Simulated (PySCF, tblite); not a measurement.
# C₇H₁₀: diradical character, part 3 of 4

tblite 0.8.0 and PySCF 2.14.0. Atoms count from 0. The steps go on from the part before.

## Step 11: Diradical character: CASSCF and SC-NEVPT2/def2-SVP (6,6), geometry of multiplicity 3

Job settings and geometry (Å):

```
{"job": {"kind": "cas", "basis": "def2-SVP", "active": "natural", "max": 8, "thr": 0.006, "orbitals": "high"}, "charge": 0, "high_spin_multiplicity": 3}
C     -1.836201     0.414494    -1.398114
C     -1.000691    -0.410791    -0.654127
C     -0.966530    -1.785495    -0.860324
C     -0.115423     0.196331     0.396319
C      1.239381    -0.157393     0.400563
C      2.244556     0.349763     1.375226
C     -0.665602     1.081388     1.308946
H     -2.500074    -0.008632    -2.156048
H     -1.837780     1.496939    -1.256896
H     -0.333978    -2.435655    -0.253056
H     -1.590921    -2.248575    -1.628422
H      1.585298    -0.825422    -0.393646
H      1.892052     0.256649     2.416228
H      3.195764    -0.193474     1.291263
H      2.464369     1.421339     1.213926
H     -1.732161     1.313219     1.293474
H     -0.056154     1.559373     2.078268
```

Method: CASSCF and SC-NEVPT2/def2-SVP spin states, gas phase.

The log of the run:

```text
start orbitals: natural orbitals of the high-spin HF determinant (converged)
active space: 6 electrons in 6 orbitals, 23 closed; orbitals optimised for multiplicities 3
macro   0  E = -270.6517465185  dE =  0.000e+00  |g| = 4.005e-02
macro   1  E = -270.6523474562  dE = -6.009e-04  |g| = 1.414e-02
macro   2  E = -270.6524198000  dE = -7.234e-05  |g| = 3.498e-03
macro   3  E = -270.6524238029  dE = -4.003e-06  |g| = 1.331e-03
macro   4  E = -270.6524250896  dE = -1.287e-06  |g| = 7.310e-04
macro   5  E = -270.6524253669  dE = -2.773e-07  |g| = 4.853e-04
macro   6  E = -270.6524254531  dE = -8.619e-08  |g| = 1.292e-04
CASSCF converged, mean energy = -270.6524254531
2S+1 = 3  root 0  E(CAS) = -270.65242545  E(NEVPT2) = -271.52074416  occupations 1.914 1.892 1.002 0.998 0.113 0.081
2S+1 = 3  root 1  E(CAS) = -270.52988167  E(NEVPT2) = -271.40200559  occupations 1.800 1.404 1.295 0.940 0.405 0.156
2S+1 = 1  root 0  E(CAS) = -270.65436759  E(NEVPT2) = -271.52241293  occupations 1.924 1.878 1.053 0.948 0.123 0.075
2S+1 = 1  root 1  E(CAS) = -270.51851930  E(NEVPT2) = -271.38844213  occupations 1.708 1.480 1.217 1.054 0.340 0.201
2S+1 = 1  root 2  E(CAS) = -270.51650944  E(NEVPT2) = -271.38633621  occupations 1.709 1.497 1.176 1.056 0.354 0.207
D(spin-spin) = -0.0377 cm-1, E/D = 0.031
D(spin-orbit) = 0.0000 cm-1, D(total) = -0.0377 cm-1, E/D = 0.031
```

It took 20 s on 1 thread of Arm Neoverse N1, shared host; peak memory 0.59 GiB.

J and the spin gap of this run are not to be taken as properties: the orbitals were optimised for multiplicity 3 alone, so the other state lies too high.

## Step 12: Diradical character: HF/6-31G-x, geometry of multiplicity 3

The job, as its differences from that of step 11:

```diff
@@ -1,2 +1,2 @@
-{"job": {"kind": "cas", "basis": "def2-SVP", "active": "natural", "max": 8, "thr": 0.006, "orbitals": "high"}, "charge": 0, "high_spin_multiplicity": 3}
+{"job": {"kind": "bs", "xc": "HF", "basis": "6-31G-x", "rks": true, "grid": 1}, "charge": 0, "high_spin_multiplicity": 3}
 C     -1.836201     0.414494    -1.398114
```

With the program's defaults for keys left out, this is: HF/6-31G-x high-spin, broken-symmetry and restricted single points, gas phase.

The log of the run:

```text
KeyError: 'Basis set 6-31G-x does not exist'
```

Hardware: 1 thread of Arm Neoverse N1, shared host.

Diagnosis: The input was refused with the message shown. Cure: check the setting that the message names.

## Step 13: Diradical character: CASSCF and SC-NEVPT2/def2-SVP (2,2), geometry of multiplicity 1

Job settings and geometry (Å):

```
{"job": {"kind": "cas", "basis": "def2-SVP", "active": "magnetic"}, "charge": 0, "high_spin_multiplicity": 3}
C     -1.863476     0.405128    -1.377453
C     -0.999149    -0.412223    -0.654207
C     -0.941692    -1.785663    -0.875108
C     -0.112235     0.199513     0.383861
C      1.240895    -0.165327     0.402698
C      2.236230     0.339893     1.388452
C     -0.654890     1.105096     1.284023
H     -2.538224    -0.017946    -2.125767
H     -1.875912     1.486420    -1.229047
H     -0.295433    -2.429624    -0.275852
H     -1.563273    -2.252645    -1.643156
H      1.592132    -0.836764    -0.386175
H      1.870354     0.252937     2.425386
H      3.185375    -0.209021     1.318398
H      2.465305     1.409448     1.225886
H     -1.720146     1.342693     1.268399
H     -0.039957     1.592142     2.043242
```

Method: CASSCF and SC-NEVPT2/def2-SVP spin states, gas phase.

The log of the run:

```text
start orbitals: natural orbitals of the high-spin HF determinant (converged)
active space: 2 electrons in 2 orbitals, 25 closed; orbitals optimised for multiplicities 3 1
macro   0  E = -270.5704257652  dE =  0.000e+00  |g| = 9.722e-02
macro   1  E = -270.5723601836  dE = -1.934e-03  |g| = 3.680e-02
macro   2  E = -270.5727122614  dE = -3.521e-04  |g| = 1.275e-02
macro   3  E = -270.5727889056  dE = -7.664e-05  |g| = 1.051e-02
macro   4  E = -270.5731476469  dE = -3.587e-04  |g| = 2.950e-02
macro   5  E = -270.5734071354  dE = -2.595e-04  |g| = 4.454e-02
macro   6  E = -270.5736665336  dE = -2.594e-04  |g| = 2.775e-02
macro   7  E = -270.5738320355  dE = -1.655e-04  |g| = 5.341e-03
macro   8  E = -270.5738390490  dE = -7.014e-06  |g| = 2.717e-03
macro   9  E = -270.5738420213  dE = -2.972e-06  |g| = 1.163e-03
macro  10  E = -270.5738430188  dE = -9.975e-07  |g| = 9.733e-04
macro  11  E = -270.5738456546  dE = -2.636e-06  |g| = 1.903e-03
macro  12  E = -270.5738549623  dE = -9.308e-06  |g| = 5.491e-03
macro  13  E = -270.5738621986  dE = -7.236e-06  |g| = 2.557e-02
macro  14  E = -270.5738988723  dE = -3.667e-05  |g| = 1.248e-02
macro  15  E = -270.5739355196  dE = -3.665e-05  |g| = 7.710e-03
macro  16  E = -270.5739547942  dE = -1.927e-05  |g| = 3.857e-03
macro  17  E = -270.5739654415  dE = -1.065e-05  |g| = 4.197e-03
macro  18  E = -270.5740044796  dE = -3.904e-05  |g| = 7.786e-03
macro  19  E = -270.5740416820  dE = -3.720e-05  |g| = 9.927e-03
macro  20  E = -270.5740731055  dE = -3.142e-05  |g| = 7.189e-03
macro  21  E = -270.5740981583  dE = -2.505e-05  |g| = 3.811e-03
macro  22  E = -270.5741144400  dE = -1.628e-05  |g| = 4.518e-03
macro  23  E = -270.5741281525  dE = -1.371e-05  |g| = 4.743e-03
macro  24  E = -270.5741403154  dE = -1.216e-05  |g| = 3.457e-03
macro  25  E = -270.5741440388  dE = -3.723e-06  |g| = 1.520e-03
macro  26  E = -270.5741448308  dE = -7.919e-07  |g| = 6.597e-04
macro  27  E = -270.5741449158  dE = -8.507e-08  |g| = 3.017e-04
macro  28  E = -270.5741449306  dE = -1.477e-08  |g| = 6.685e-05
CASSCF converged, mean energy = -270.5741449306
2S+1 = 3  root 0  E(CAS) = -270.57407510  E(NEVPT2) = -271.51392838  occupations 1.000 1.000
2S+1 = 1  root 0  E(CAS) = -270.57421476  E(NEVPT2) = -271.51587632  occupations 1.083 0.917
2S+1 = 1  root 1  E(CAS) = -270.33964599  E(NEVPT2) = -271.41629515  occupations 1.997 0.003
2S+1 = 1  root 2  E(CAS) = -270.33054986  E(NEVPT2) = -271.41415435  occupations 1.997 0.003
D(spin-spin) = -0.0491 cm-1, E/D = 0.026
D(spin-orbit) = 0.0001 cm-1, D(total) = -0.0490 cm-1, E/D = 0.026
```

Run time: 22 s. Hardware: 1 thread of Arm Neoverse N1, shared host; peak memory 0.43 GiB.

In short:

```tsv
quantity	value
J (CASSCF)	-15 cm⁻¹
J (NEVPT2)	-214 cm⁻¹
low less high spin (NEVPT2)	-1.2 kcal/mol
diradical index y0	0.92
zero-field D	-0.049 cm⁻¹
```

## Step 14: Diradical character: CASSCF and SC-NEVPT2/def2-SVP (6,6), geometry of multiplicity 1

The job, as its differences from that of step 13:

```diff
@@ -1,2 +1,2 @@
-{"job": {"kind": "cas", "basis": "def2-SVP", "active": "magnetic"}, "charge": 0, "high_spin_multiplicity": 3}
+{"job": {"kind": "cas", "basis": "def2-SVP", "active": "natural", "max": 8}, "charge": 0, "high_spin_multiplicity": 3}
 C     -1.863476     0.405128    -1.377453
```

Method: CASSCF and SC-NEVPT2/def2-SVP spin states, gas phase.

The log of the run:

```text
start orbitals: natural orbitals of the high-spin HF determinant (converged)
active space: 6 electrons in 6 orbitals, 23 closed; orbitals optimised for multiplicities 3 1
macro   0  E = -270.6525859238  dE =  0.000e+00  |g| = 4.237e-02
macro   1  E = -270.6532888598  dE = -7.029e-04  |g| = 1.465e-02
macro   2  E = -270.6533687913  dE = -7.993e-05  |g| = 3.694e-03
macro   3  E = -270.6533746643  dE = -5.873e-06  |g| = 1.580e-03
macro   4  E = -270.6533769975  dE = -2.333e-06  |g| = 9.944e-04
macro   5  E = -270.6533774189  dE = -4.214e-07  |g| = 5.837e-04
macro   6  E = -270.6533775298  dE = -1.109e-07  |g| = 1.392e-04
macro   7  E = -270.6533775356  dE = -5.849e-09  |g| = 4.356e-05
CASSCF converged, mean energy = -270.6533775356
2S+1 = 3  root 0  E(CAS) = -270.65229369  E(NEVPT2) = -271.52084004  occupations 1.914 1.890 1.002 0.998 0.115 0.080
2S+1 = 3  root 1  E(CAS) = -270.53151866  E(NEVPT2) = -271.40362526  occupations 1.821 1.385 1.293 0.937 0.422 0.143
2S+1 = 1  root 0  E(CAS) = -270.65446138  E(NEVPT2) = -271.52253195  occupations 1.925 1.875 1.043 0.957 0.126 0.074
2S+1 = 1  root 1  E(CAS) = -270.51851529  E(NEVPT2) = -271.38883157  occupations 1.714 1.475 1.219 1.051 0.345 0.196
2S+1 = 1  root 2  E(CAS) = -270.51661397  E(NEVPT2) = -271.38695402  occupations 1.716 1.492 1.181 1.049 0.360 0.203
D(spin-spin) = -0.0391 cm-1, E/D = 0.034
D(spin-orbit) = 0.0000 cm-1, D(total) = -0.0391 cm-1, E/D = 0.034
```

Run time: 13 s. Hardware: 1 thread of Arm Neoverse N1, shared host; peak memory 0.38 GiB.

Key values:

```tsv
quantity	value
J (CASSCF)	-238 cm⁻¹
J (NEVPT2)	-186 cm⁻¹
low less high spin (NEVPT2)	-1.1 kcal/mol
diradical index y0	0.96
zero-field D	-0.039 cm⁻¹
```

## Step 15: Diradical character: HF/def2-SVP, geometry of multiplicity 1

The job, as its differences from that of step 14:

```diff
@@ -1,2 +1,2 @@
-{"job": {"kind": "cas", "basis": "def2-SVP", "active": "natural", "max": 8}, "charge": 0, "high_spin_multiplicity": 3}
+{"job": {"kind": "bs", "xc": "HF", "basis": "def2-SVP", "rks": true, "grid": 1}, "charge": 0, "high_spin_multiplicity": 3}
 C     -1.863476     0.405128    -1.377453
```

Level: HF/def2-SVP high-spin, broken-symmetry and restricted single points, gas phase.

The log of the run:

```text
high-spin state, multiplicity 3
final grid: 132176 points
cycle   1  E = -270.4898043473  dE =  1.255e+00  |g| = 3.368e-01  |ddm| = 2.906e+00
cycle   2  E = -270.5881425389  dE = -9.834e-02  |g| = 1.179e-01  |ddm| = 5.279e-01
cycle   3  E = -270.6063039487  dE = -1.816e-02  |g| = 6.232e-02  |ddm| = 2.465e-01
cycle   4  E = -270.6123834086  dE = -6.079e-03  |g| = 3.859e-02  |ddm| = 1.130e-01
cycle   5  E = -270.6170643667  dE = -4.681e-03  |g| = 1.961e-02  |ddm| = 1.328e-01
cycle   6  E = -270.6183554650  dE = -1.291e-03  |g| = 4.969e-03  |ddm| = 9.751e-02
cycle   7  E = -270.6184010435  dE = -4.558e-05  |g| = 1.964e-03  |ddm| = 1.572e-02
cycle   8  E = -270.6184092562  dE = -8.213e-06  |g| = 1.094e-03  |ddm| = 5.143e-03
cycle   9  E = -270.6184126787  dE = -3.423e-06  |g| = 5.586e-04  |ddm| = 3.520e-03
cycle  10  E = -270.6184138542  dE = -1.176e-06  |g| = 2.384e-04  |ddm| = 2.511e-03
cycle  11  E = -270.6184140645  dE = -2.102e-07  |g| = 1.183e-04  |ddm| = 1.034e-03
cycle  12  E = -270.6184141064  dE = -4.187e-08  |g| = 4.976e-05  |ddm| = 4.973e-04
cycle  13  E = -270.6184141131  dE = -6.743e-09  |g| = 2.075e-05  |ddm| = 2.003e-04
converged SCF energy = -270.6184141131

broken-symmetry state, M_S = 0, start: spins of the second site flipped
final grid: 60984 points
cycle   1  E = -270.5982025157  dE = -2.806e-02  |g| = 7.697e-02  |ddm| = 2.498e-01
cycle   2  E = -270.6106988098  dE = -1.250e-02  |g| = 5.689e-02  |ddm| = 1.405e-01
cycle   3  E = -270.6235032616  dE = -1.280e-02  |g| = 2.493e-02  |ddm| = 2.451e-01
cycle   4  E = -270.6255904684  dE = -2.087e-03  |g| = 9.277e-03  |ddm| = 1.201e-01
cycle   5  E = -270.6257396126  dE = -1.491e-04  |g| = 3.548e-03  |ddm| = 2.918e-02
cycle   6  E = -270.6257638583  dE = -2.425e-05  |g| = 1.604e-03  |ddm| = 1.139e-02
cycle   7  E = -270.6257682079  dE = -4.350e-06  |g| = 5.074e-04  |ddm| = 4.873e-03
cycle   8  E = -270.6257687659  dE = -5.580e-07  |g| = 2.075e-04  |ddm| = 1.835e-03
cycle   9  E = -270.6257688749  dE = -1.090e-07  |g| = 1.035e-04  |ddm| = 8.063e-04
cycle  10  E = -270.6257689022  dE = -2.735e-08  |g| = 4.988e-05  |ddm| = 3.485e-04
cycle  11  E = -270.6257689088  dE = -6.603e-09  |g| = 1.703e-05  |ddm| = 1.970e-04
converged SCF energy = -270.6257689088

<S^2> high spin = 2.3901, broken symmetry = 1.4726
E(HS) - E(BS) = 1614.19 cm-1
J_noodleman = -1614.19 cm-1
J_unprojected = -807.10 cm-1
J_yamaguchi = -1759.41 cm-1

restricted closed-shell singlet
final grid: 60984 points
cycle   1  E = -270.3243963488  dE =  7.415e-02  |g| = 7.323e-01  |ddm| = 1.621e+00
cycle   2  E = -270.2737543441  dE =  5.064e-02  |g| = 8.234e-01  |ddm| = 1.923e+00
cycle   3  E = -270.4795467896  dE = -2.058e-01  |g| = 2.398e-02  |ddm| = 1.091e+00
cycle   4  E = -270.4799733634  dE = -4.266e-04  |g| = 1.992e-02  |ddm| = 1.360e-01
cycle   5  E = -270.4801354909  dE = -1.621e-04  |g| = 1.379e-02  |ddm| = 5.536e-02
cycle   6  E = -270.4802371200  dE = -1.016e-04  |g| = 8.638e-03  |ddm| = 4.715e-02
cycle   7  E = -270.4802845633  dE = -4.744e-05  |g| = 4.848e-03  |ddm| = 3.613e-02
cycle   8  E = -270.4803023711  dE = -1.781e-05  |g| = 1.955e-03  |ddm| = 2.775e-02
cycle   9  E = -270.4803056429  dE = -3.272e-06  |g| = 4.398e-04  |ddm| = 1.443e-02
cycle  10  E = -270.4803057935  dE = -1.506e-07  |g| = 1.233e-04  |ddm| = 2.610e-03
cycle  11  E = -270.4803058075  dE = -1.395e-08  |g| = 5.428e-05  |ddm| = 6.721e-04
cycle  12  E = -270.4803058094  dE = -1.909e-09  |g| = 1.395e-05  |ddm| = 3.287e-04
converged SCF energy = -270.4803058094
```

Wall time 11 s (1 thread of Arm Neoverse N1, shared host); peak memory 0.38 GiB.

The high-spin determinant is itself spin-contaminated (⟨S²⟩ 2.39 against 2.00), which the projection doesn't allow for.

From this job:

```tsv
quantity	value
J (Yamaguchi)	-1759 cm⁻¹
low less high spin, projected	-12.0 kcal/mol
closed shell less high spin (no spin gap: the broken-symmetry state lies far lower)	86.7 kcal/mol
```

## Step 16: Diradical character: r2SCAN/def2-SVP, geometry of multiplicity 1

The job, as its differences from that of step 15:

```diff
@@ -1,2 +1,2 @@
-{"job": {"kind": "bs", "xc": "HF", "basis": "def2-SVP", "rks": true, "grid": 1}, "charge": 0, "high_spin_multiplicity": 3}
+{"job": {"kind": "bs", "xc": "r2SCAN", "basis": "def2-SVP", "rks": true, "grid": 2}, "charge": 0, "high_spin_multiplicity": 3}
 C     -1.863476     0.405128    -1.377453
```

With the program's defaults for keys left out, this is: r2SCAN/def2-SVP high-spin, broken-symmetry and restricted single points, gas phase.

The log of the run:

```text
high-spin state, multiplicity 3
final grid: 132176 points
cycle   1  E = -272.2711888807  dE = -3.454e-02  |g| = 7.308e-02  |ddm| = 6.220e-01
cycle   2  E = -272.2715557916  dE = -3.669e-04  |g| = 8.511e-02  |ddm| = 2.175e-01
cycle   3  E = -272.2758455069  dE = -4.290e-03  |g| = 1.768e-02  |ddm| = 1.236e-01
cycle   4  E = -272.2760522476  dE = -2.067e-04  |g| = 1.452e-02  |ddm| = 3.540e-02
cycle   5  E = -272.2762335264  dE = -1.813e-04  |g| = 3.215e-03  |ddm| = 3.099e-02
cycle   6  E = -272.2762383774  dE = -4.851e-06  |g| = 1.688e-03  |ddm| = 6.001e-03
cycle   7  E = -272.2762398534  dE = -1.476e-06  |g| = 7.393e-04  |ddm| = 2.862e-03
cycle   8  E = -272.2762401846  dE = -3.312e-07  |g| = 2.123e-04  |ddm| = 1.094e-03
cycle   9  E = -272.2762402129  dE = -2.832e-08  |g| = 7.966e-05  |ddm| = 3.626e-04
cycle  10  E = -272.2762402153  dE = -2.377e-09  |g| = 6.859e-05  |ddm| = 1.721e-04
converged SCF energy = -272.2762402153

broken-symmetry state, M_S = 0, start: spins of the second site flipped
final grid: 132176 points
cycle   1  E = -272.2757469048  dE = -1.069e-02  |g| = 2.897e-02  |ddm| = 2.455e-01
cycle   2  E = -272.2775919466  dE = -1.845e-03  |g| = 1.687e-02  |ddm| = 8.788e-02
cycle   3  E = -272.2778709622  dE = -2.790e-04  |g| = 2.236e-02  |ddm| = 5.840e-02
cycle   4  E = -272.2782269379  dE = -3.560e-04  |g| = 2.928e-03  |ddm| = 3.791e-02
cycle   5  E = -272.2782300916  dE = -3.154e-06  |g| = 2.566e-03  |ddm| = 6.990e-03
cycle   6  E = -272.2782336133  dE = -3.522e-06  |g| = 1.088e-03  |ddm| = 4.136e-03
cycle   7  E = -272.2782343243  dE = -7.110e-07  |g| = 2.673e-04  |ddm| = 1.680e-03
cycle   8  E = -272.2782343624  dE = -3.810e-08  |g| = 1.143e-04  |ddm| = 3.888e-04
cycle   9  E = -272.2782343681  dE = -5.732e-09  |g| = 7.486e-05  |ddm| = 2.220e-04
converged SCF energy = -272.2782343681

<S^2> high spin = 2.0849, broken symmetry = 1.1164
E(HS) - E(BS) = 437.67 cm-1
J_noodleman = -437.67 cm-1
J_unprojected = -218.83 cm-1
J_yamaguchi = -451.91 cm-1

restricted closed-shell singlet
final grid: 132176 points
cycle   1  E = -271.0953423826  dE =  1.005e+00  |g| = 1.803e+00  |ddm| = 2.746e+00
cycle   2  E = -251.1736536843  dE =  1.992e+01  |g| = 6.358e+00  |ddm| = 2.650e+01
cycle   3  E = -271.6533420220  dE = -2.048e+01  |g| = 1.291e+00  |ddm| = 2.619e+01
cycle   4  E = -272.0100017213  dE = -3.567e-01  |g| = 6.927e-01  |ddm| = 2.356e+00
cycle   5  E = -271.9847635970  dE =  2.524e-02  |g| = 6.820e-01  |ddm| = 2.171e+00
cycle   6  E = -272.2192606378  dE = -2.345e-01  |g| = 1.886e-01  |ddm| = 1.291e+00
cycle   7  E = -272.2267310708  dE = -7.470e-03  |g| = 1.452e-01  |ddm| = 4.968e-01
cycle   8  E = -272.1307506268  dE =  9.598e-02  |g| = 4.325e-01  |ddm| = 1.069e+00
cycle   9  E = -272.1113985830  dE =  1.935e-02  |g| = 4.629e-01  |ddm| = 1.205e-01
cycle  10  E = -272.2105741374  dE = -9.918e-02  |g| = 2.237e-01  |ddm| = 1.357e+00
cycle  11  E = -272.1410480323  dE =  6.953e-02  |g| = 4.142e-01  |ddm| = 4.656e-01
cycle  12  E = -272.2239363155  dE = -8.289e-02  |g| = 1.509e-01  |ddm| = 5.951e-01
cycle  13  E = -272.1959361513  dE =  2.800e-02  |g| = 2.818e-01  |ddm| = 2.566e-01
cycle  14  E = -272.2181836113  dE = -2.225e-02  |g| = 1.871e-01  |ddm| = 1.898e-01
cycle  15  E = -272.2330107362  dE = -1.483e-02  |g| = 5.871e-02  |ddm| = 2.326e-01
cycle  16  E = -272.2332992786  dE = -2.885e-04  |g| = 5.293e-02  |ddm| = 1.834e-02
cycle  17  E = -272.2344699775  dE = -1.171e-03  |g| = 1.459e-02  |ddm| = 1.160e-01
cycle  18  E = -272.2337876790  dE =  6.823e-04  |g| = 4.117e-02  |ddm| = 4.807e-02
cycle  19  E = -272.2345612277  dE = -7.735e-04  |g| = 2.645e-03  |ddm| = 7.528e-02
cycle  20  E = -272.2344710926  dE =  9.014e-05  |g| = 1.426e-02  |ddm| = 2.162e-02
cycle  21  E = -272.2345515857  dE = -8.049e-05  |g| = 5.219e-03  |ddm| = 1.574e-02
cycle  22  E = -272.2345625986  dE = -1.101e-05  |g| = 1.780e-03  |ddm| = 6.011e-03
cycle  23  E = -272.2345640438  dE = -1.445e-06  |g| = 2.720e-05  |ddm| = 3.055e-03
cycle  24  E = -272.2345640418  dE =  2.005e-09  |g| = 7.100e-05  |ddm| = 8.290e-05
converged SCF energy = -272.2345640418
```

Wall time 2.7 min (1 thread of Arm Neoverse N1, shared host); peak memory 0.55 GiB.

From this job:

```tsv
quantity	value
J (Yamaguchi)	-452 cm⁻¹
low less high spin, projected	-2.7 kcal/mol
closed shell less high spin (no spin gap: the broken-symmetry state lies far lower)	26.2 kcal/mol
```

[end of part 3 of 4]
